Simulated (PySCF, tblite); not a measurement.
# C₅H₁₀F₂SeSi: geometry, infrared bands and NMR shifts

Wanted: the infrared bands and NMR shifts of C₅H₁₀F₂SeSi (`FC(F)[C@H]1CCC[SiH2][Se]1`), by calculation.

The runs use tblite 0.8.0 and PySCF 2.14.0, with density-fitted response routines of our own; the level of theory stands in each step. All values are computed, except where a source is named. Atoms count from 0, in the outputs and in this text.

### 1 Starting geometry

19 atoms, charge 0, multiplicity 1; geometry from: force field or distance geometry start.

Bonds of the start (Å): F0–C1 1.40, C1–F2 1.39, C1–C3 1.50, C3–C4 1.52, C4–C5 1.54, C5–C6 1.51, C6–Si7 1.87, Si7–Se8 2.28, Se8–C3 1.96, C1–H9 1.12, C3–H10 1.10, C4–H11 1.11, C4–H12 1.11, C5–H13 1.09, C5–H14 1.13, C6–H15 1.11, C6–H16 1.13, Si7–H17 1.46, Si7–H18 1.48.

### 2 Relaxing the molecule with GFN2-xTB

The job: settings as JSON, then the geometry in Å.

```
{"job": {"kind": "relax", "xc": "GFN2-xTB", "basis": "xTB"}, "charge": 0, "multiplicity": 1}
F      3.385300    -0.958800    -0.271200
C      2.632700     0.203800    -0.087000
F      2.627300     0.556600     1.254300
C      1.252400     0.137000    -0.680000
C      0.403300    -0.983400    -0.094200
C     -1.003000    -0.854900    -0.710000
C     -1.986500    -0.346900     0.315800
Si    -1.709000     1.503700     0.422800
Se     0.399900     1.867500    -0.361400
H      3.191600     1.006200    -0.631300
H      1.365600    -0.014000    -1.766500
H      0.783900    -1.953200    -0.487700
H      0.323600    -0.969900     1.010900
H     -1.330800    -1.769300    -1.203900
H     -0.933800    -0.033400    -1.485700
H     -3.036200    -0.596600     0.055300
H     -1.793600    -0.837800     1.316700
H     -1.843900     1.898300     1.824800
H     -2.738600     2.154500    -0.414000
```

Started as:

```
$ OMP_NUM_THREADS=1 python probes_run.py task.json out
```

One launch serves the whole session: the jobs run in the order shown.

The log of the run:

```text
step      E/eV     max force
  0    -821.34500    1.629
  1    -821.54835    0.839
  2    -821.63825    0.509
  3    -821.67759    0.452
  4    -821.71550    0.553
  5    -821.73919    0.388
  6    -821.76584    0.333
  7    -821.78641    0.365
  8    -821.80920    0.445
  9    -821.83300    0.364
 10    -821.85636    0.362
 11    -821.87626    0.317
 12    -821.89204    0.423
 13    -821.90486    0.347
 14    -821.91646    0.271
 15    -821.92641    0.234
 16    -821.93495    0.300
 17    -821.94230    0.242
 18    -821.94829    0.170
 19    -821.95315    0.140
 20    -821.95729    0.195
 21    -821.96118    0.177
 22    -821.96489    0.166
 23    -821.96803    0.147
 24    -821.97042    0.151
 25    -821.97217    0.121
 26    -821.97349    0.111
 27    -821.97455    0.092
 28    -821.97539    0.083
 29    -821.97604    0.068
 30    -821.97666    0.071
 31    -821.97735    0.089
 32    -821.97816    0.100
 33    -821.97903    0.109
 34    -821.97989    0.073
 35    -821.98072    0.074
 36    -821.98155    0.072
 37    -821.98227    0.078
 38    -821.98281    0.055
 39    -821.98325    0.052
 40    -821.98365    0.043
 41    -821.98403    0.059
 42    -821.98434    0.045
 43    -821.98455    0.031
 44    -821.98476    0.034
 45    -821.98505    0.053
 46    -821.98547    0.066
 47    -821.98593    0.059
 48    -821.98639    0.044
 49    -821.98678    0.037
 50    -821.98709    0.041
 51    -821.98733    0.046
 52    -821.98755    0.037
 53    -821.98778    0.038
 54    -821.98799    0.042
 55    -821.98815    0.026
 56    -821.98827    0.022
 57    -821.98839    0.027
 58    -821.98854    0.036
 59    -821.98871    0.032
 60    -821.98886    0.027
 61    -821.98900    0.028
 62    -821.98916    0.035
 63    -821.98935    0.041
 64    -821.98953    0.029
 65    -821.98966    0.021
 66    -821.98975    0.020
 67    -821.98985    0.029
 68    -821.98996    0.028
 69    -821.99006    0.020
 70    -821.99014    0.016
 71    -821.99020    0.020
 72    -821.99028    0.024
 73    -821.99041    0.025
 74    -821.99057    0.027
 75    -821.99071    0.025
 76    -821.99082    0.024
 77    -821.99093    0.021
 78    -821.99107    0.029
 79    -821.99121    0.028
 80    -821.99134    0.028
 81    -821.99147    0.032
 82    -821.99167    0.032
 83    -821.99200    0.050
 84    -821.99249    0.060
 85    -821.99299    0.050
 86    -821.99336    0.046
 87    -821.99365    0.036
 88    -821.99392    0.042
 89    -821.99427    0.046
 90    -821.99459    0.036
 91    -821.99480    0.031
 92    -821.99491    0.033
 93    -821.99502    0.031
 94    -821.99512    0.024
 95    -821.99533    0.025
 96    -821.99541    0.025
 97    -821.99576    0.040
 98    -821.99612    0.055
 99    -821.99663    0.051
100    -821.99709    0.056
101    -821.99756    0.048
102    -821.99803    0.049
103    -821.99867    0.056
104    -821.99959    0.069
105    -822.00065    0.092
106    -822.00208    0.130
107    -822.00393    0.103
108    -822.00527    0.158
109    -822.00587    0.145
110    -822.00831    0.062
111    -822.00943    0.063
112    -822.01188    0.071
113    -822.01284    0.083
114    -822.01472    0.092
115    -822.01631    0.076
116    -822.01762    0.078
117    -822.01839    0.066
118    -822.01921    0.072
119    -822.02019    0.055
120    -822.02108    0.063
121    -822.02182    0.077
122    -822.02235    0.060
123    -822.02278    0.047
124    -822.02326    0.046
125    -822.02383    0.049
126    -822.02445    0.041
127    -822.02474    0.028
128    -822.02486    0.022
129    -822.02495    0.027
130    -822.02504    0.019
131    -822.02510    0.015
132    -822.02513    0.014
133    -822.02514    0.008
```

Hardware: 1 thread of Arm Neoverse V2, shared host.

Step by step: (not every step is listed)

```
step  energy from step 0 (eV)  largest force (eV/Å)
   0                   0.0000                1.6286
   1                  -0.2034                0.8392
   2                  -0.2932                0.5094
   3                  -0.3326                0.4521
   4                  -0.3705                0.5534
   5                  -0.3942                0.3880
   6                  -0.4208                0.3327
   7                  -0.4414                0.3652
   8                  -0.4642                0.4446
  20                  -0.6123                0.1947
  32                  -0.6332                0.0999
  44                  -0.6398                0.0341
  56                  -0.6433                0.0220
  68                  -0.6450                0.0282
  80                  -0.6463                0.0285
  92                  -0.6499                0.0333
 104                  -0.6546                0.0688
 116                  -0.6726                0.0777
 128                  -0.6799                0.0217
 129                  -0.6799                0.0269
 130                  -0.6800                0.0191
 131                  -0.6801                0.0151
 132                  -0.6801                0.0137
 133                  -0.6801                0.0084
```

Close pairs (by a distance rule), those that changed most:

```csv
bond,before (Å),after (Å),change (Å)
C6–H16,1.131,1.091,-0.040
C3–Se8,1.955,1.995,+0.040
F0–C1,1.397,1.358,-0.039
C5–H14,1.132,1.093,-0.039
C6–Si7,1.874,1.912,+0.037
C1–F2,1.387,1.355,-0.032
C4–H11,1.114,1.093,-0.020
C6–H15,1.110,1.091,-0.019
```

The end geometry stands in the next job.

### 3 Vibrational analysis with GFN2-xTB

The job: settings as JSON, then the geometry in Å.

```
{"job": {"kind": "ir", "xc": "GFN2-xTB", "basis": "xTB"}, "charge": 0, "multiplicity": 1}
F      3.231747    -0.696389     0.054243
C      2.444243     0.409242     0.008249
F      2.134982     0.698112     1.294991
C      1.189712     0.147631    -0.806502
C      0.375718    -0.996747    -0.210640
C     -1.058592    -1.069382    -0.740768
C     -2.030978    -0.309427     0.161126
Si    -1.423426     1.457546     0.564646
Se     0.235047     1.892817    -0.959780
H      3.050968     1.238079    -0.385761
H      1.498168    -0.091975    -1.829421
H      0.911606    -1.920904    -0.443067
H      0.352236    -0.896676     0.877503
H     -1.371167    -2.113180    -0.809316
H     -1.087548    -0.652330    -1.751169
H     -3.009292    -0.268744    -0.318954
H     -2.162560    -0.867016     1.089494
H     -0.865781     1.562393     1.913354
H     -2.424888     2.486201     0.299475
```

The log of the run:

```text
mode    cm-1     km/mol
  1      38.1      2.12
  2      67.5      3.20
  3     105.7      0.62
  4     145.4      1.84
  5     167.1      1.37
  6     237.4      4.03
  7     258.9      3.36
  8     291.1      7.10
  9     342.0      1.97
 10     366.0     41.35
 11     434.1     10.22
 12     460.1     32.92
 13     491.0     10.25
 14     546.1      1.37
 15     600.6      3.40
 16     645.0    201.23
 17     673.1     54.79
 18     704.1    260.61
 19     752.9    214.05
 20     773.6     40.05
 21     867.4      0.44
 22     922.4     17.59
 23     957.3     41.83
 24    1004.0      7.46
 25    1007.8    153.09
 26    1047.5     12.23
 27    1101.8     48.15
 28    1126.7     41.93
 29    1131.0      4.90
 30    1169.5      9.31
 31    1190.2     13.36
 32    1220.2      5.14
 33    1265.2     12.48
 34    1272.0     26.72
 35    1284.9     18.73
 36    1291.6      4.94
 37    1332.3      1.86
 38    1358.3      0.73
 39    1467.1      0.80
 40    1478.3      7.46
 41    1492.6      3.63
 42    2255.5    220.81
 43    2284.4    228.43
 44    2902.2     23.35
 45    2929.1      8.00
 46    2958.5     17.84
 47    2963.2     18.85
 48    2976.1      3.17
 49    2981.9     39.71
 50    2982.0     62.59
 51    2992.1     17.05
```

Hardware: 1 thread of Arm Neoverse V2, shared host.

Which atoms move in the most intense modes:

| cm⁻¹ | km/mol | atoms |
| --- | --- | --- |
| 645 | 201.2 | H17 40 %, H18 34 %, C6 13 % |
| 673 | 54.8 | C1 35 %, C3 22 % |
| 704 | 260.6 | Si7 27 %, C6 26 %, H18 10 % |
| 753 | 214.1 | H18 45 %, H17 45 % |
| 1008 | 153.1 | C1 51 %, F0 21 % |
| 2256 | 220.8 | H17 97 % |
| 2284 | 228.4 | H18 97 % |
| 2982 | 62.6 | H12 33 %, H16 32 %, H14 17 % |

### 4 NMR shieldings: PBE0/pcSseg-1

The job, as its differences from that of step 3:

```diff
@@ -1,2 +1,2 @@
-{"job": {"kind": "ir", "xc": "GFN2-xTB", "basis": "xTB"}, "charge": 0, "multiplicity": 1}
+{"job": {"kind": "nmr", "xc": "PBE0", "basis": "pcSseg-1"}, "charge": 0, "multiplicity": 1}
 F      3.231747    -0.696389     0.054243
```

With the program's defaults for keys left out, this is: GIAO PBE0/pcSseg-1 NMR shielding, non-relativistic, gas phase.

The log of the run:

```text
coarse grid: 74968 points
cycle   1  E = -3086.0794900566  dE =  4.603e-02  |g| = 9.566e-01  |ddm| = 4.070e+00
cycle   2  E = -3086.0092888184  dE =  7.020e-02  |g| = 1.058e+00  |ddm| = 1.067e+00
cycle   3  E = -3086.1756561628  dE = -1.664e-01  |g| = 1.925e-01  |ddm| = 7.321e-01
cycle   4  E = -3086.1812003940  dE = -5.544e-03  |g| = 4.254e-02  |ddm| = 1.526e-01
cycle   5  E = -3086.1814798823  dE = -2.795e-04  |g| = 1.494e-02  |ddm| = 5.000e-02
cycle   6  E = -3086.1815406233  dE = -6.074e-05  |g| = 2.722e-03  |ddm| = 1.752e-02
cycle   7  E = -3086.1815424427  dE = -1.819e-06  |g| = 1.019e-03  |ddm| = 3.858e-03
final grid: 157968 points
cycle   8  E = -3086.1815904656  dE = -9.570e-08  |g| = 1.204e-03  |ddm| = 3.751e-03
cycle   9  E = -3086.1815902854  dE =  1.802e-07  |g| = 1.515e-03  |ddm| = 2.910e-03
cycle  10  E = -3086.1815907940  dE = -5.086e-07  |g| = 1.333e-04  |ddm| = 1.630e-03
cycle  11  E = -3086.1815907985  dE = -4.543e-09  |g| = 1.427e-05  |ddm| = 1.497e-04
cycle  12  E = -3086.1815907986  dE = -4.411e-11  |g| = 8.525e-06  |ddm| = 2.632e-05
converged SCF energy = -3086.1815907986

GIAO shielding tensors (ppm)
atom      isotropic    diamagn.    paramagn.     s11        s22        s33       span
  0 F      302.434     473.012    -170.578    205.829    333.329    368.143    162.314
  1 C       63.095     236.675    -173.580     44.105     65.488     79.693     35.589
  2 F      322.262     476.038    -153.776    219.170    341.293    406.324    187.154
  3 C      136.737     248.687    -111.949    111.743    140.113    158.356     46.613
  4 C      162.168     249.018     -86.850    152.609    161.838    172.058     19.448
  5 C      163.818     246.727     -82.910    158.266    161.478    171.708     13.442
  6 C      176.310     251.133     -74.822    162.291    177.597    189.042     26.751
  7 Si     379.585     878.169    -498.585    328.092    391.123    419.539     91.447
  8 Se    2013.380    3001.199    -987.818   1647.934   1837.289   2554.917    906.984
  9 H       25.458      27.671      -2.213     21.422     25.178     29.775      8.353
 10 H       28.470      31.535      -3.065     23.400     26.743     35.268     11.868
 11 H       29.438      31.094      -1.655     22.709     28.845     36.762     14.053
 12 H       30.337      32.160      -1.823     26.420     30.479     34.112      7.692
 13 H       29.607      30.097      -0.489     23.418     27.668     37.736     14.318
 14 H       29.979      31.299      -1.320     25.911     29.241     34.785      8.873
 15 H       30.608      28.645       1.962     25.171     27.331     39.322     14.150
 16 H       30.770      30.151       0.619     26.380     27.855     38.075     11.696
 17 H       26.455      28.009      -1.554     22.231     24.353     32.781     10.550
 18 H       26.843      27.867      -1.024     22.765     24.136     33.627     10.862
```

Run time: 67 s. Hardware: 1 thread of Arm Neoverse V2, shared host; peak memory 0.98 GiB.

Shifts follow as δ = σ(reference) − σ, with reference shieldings (ppm) from runs at the same level and on the same kind of geometry: ¹H TMS 31.72, ¹³C TMS 186.9, ²⁹Si TMS 349.2, ¹⁹F CFCl3 170.9, ⁷⁷Se Me2Se 1758. The references are single molecules in the gas phase, so shifts against H2O, NH3, PH3, H3PO4 or CFCl3 are not on the usual liquid scales and can be off by tens of ppm.

| atoms | environment | σ (ppm) | δ (ppm) |
| --- | --- | --- | --- |
| C1 | sp3 CH bonded to 2 F | 63.1 | 123.8 |
| C3 | sp3 CH bonded to Se | 136.7 | 50.2 |
| C4 | sp3 CH2 in a ring | 162.2 | 24.8 |
| C5 | sp3 CH2 in a ring | 163.8 | 23.1 |
| C6 | sp3 CH2 bonded to Si | 176.3 | 10.6 |
| H9 | hydrogen on an sp3 CH bonded to 2 F | 25.46 | 6.26 |
| H17 | hydrogen on a silicon bonded to C, Se, in a 6-membered ring | 26.46 | 5.26 |
| H18 | hydrogen on a silicon bonded to C, Se, in a 6-membered ring | 26.84 | 4.87 |
| H10 | hydrogen on an sp3 CH bonded to Se | 28.47 | 3.25 |
| H11 | hydrogen on an sp3 CH2 in a ring | 29.44 | 2.28 |
| H13 | hydrogen on an sp3 CH2 in a ring | 29.61 | 2.11 |
| H14 | hydrogen on an sp3 CH2 in a ring | 29.98 | 1.74 |
| H12 | hydrogen on an sp3 CH2 in a ring | 30.34 | 1.38 |
| H15 | hydrogen on an sp3 CH2 bonded to Si | 30.61 | 1.11 |
| H16 | hydrogen on an sp3 CH2 bonded to Si | 30.77 | 0.95 |
| F0 | fluorine of a CF2 group | 302.4 | -131.5 |
| F2 | fluorine of a CF2 group | 322.3 | -151.3 |
| Si7 | silicon bonded to C, Se, 2 H, in a 6-membered ring | 379.6 | -30.4 |
| Se8 | selenium bonded to C, Si, in a 6-membered ring | 2013 | -255 |

The run also stored atomic charges by several schemes (e):

```
atoms  Mulliken    IAO  Hirshfeld  ESP fit
   F0     -0.31  -0.31      -0.11    -0.18
   C1      0.61   0.44       0.14     0.18
   F2     -0.30  -0.30      -0.09    -0.18
   C3     -0.40  -0.23      -0.05    -0.25
   C4     -0.22  -0.27      -0.08    -0.30
   C5     -0.19  -0.24      -0.07     0.08
   C6     -0.53  -0.53      -0.15    -0.40
  Si7      0.66   0.63       0.30     0.39
  Se8     -0.34  -0.14      -0.05    -0.24
```

Mayer bond orders: F0–C1 0.94, C1–F2 0.95, C1–C3 0.95, C3–C4 0.97, C4–C5 1.02, C5–C6 1.04, C6–Si7 0.90, Si7–Se8 0.91, Se8–C3 1.00.

Ring of atoms C3, C4, C5, C6, Si7, Se8: NICS(0) -4.4, NICS(1) -3.8, NICS(1)zz 2.9 ppm (means of both faces).

### 5 What came out

| quantity | value |
| --- | --- |
| strongest single infrared mode (GFN2-xTB) | 704 cm⁻¹, 261 km/mol |
| zero-point energy (GFN2-xTB) | 87.7 kcal/mol |
| ¹³C shifts against TMS (PBE0/pcSseg-1) | 123.8, 50.2, 24.8, 23.1, 10.6 ppm |
| ¹H shifts against TMS (PBE0/pcSseg-1) | 6.26, 5.26, 4.87, 3.25, 2.28, 2.11, 1.74, 1.38, 1.11, 0.95 ppm |
| ¹⁹F shifts against CFCl3 (PBE0/pcSseg-1) | -131.5, -151.3 ppm |
| ²⁹Si shifts against TMS (PBE0/pcSseg-1) | -30.4 ppm |
| ⁷⁷Se shifts against Me2Se (PBE0/pcSseg-1) | -255 ppm |

In words: Relaxing lowered the energy by 0.680 eV in 133 steps; the close pair that moved most is C6–H16, from 1.131 to 1.091 Å. All 51 modes are real, so the xTB geometry is a minimum. The strongest single mode, at 704 cm⁻¹, is spread over many atoms; the largest shares are those of Si7, C6. Unscaled tight-binding wavenumbers are off by several per cent, some by more. Its intensities can rank the bands wrongly. H9 (hydrogen on an sp3 CH bonded to 2 F) lies farthest downfield among hydrogen, at 6.26 ppm; its carbon carries F, which withdraws density. At PBE0/pcSseg-1: The largest span, 907 ppm, is at Se8, where the paramagnetic term is -988 ppm. Spin-orbit coupling is left out, which matters for shieldings and couplings at and beside the heavy atoms.
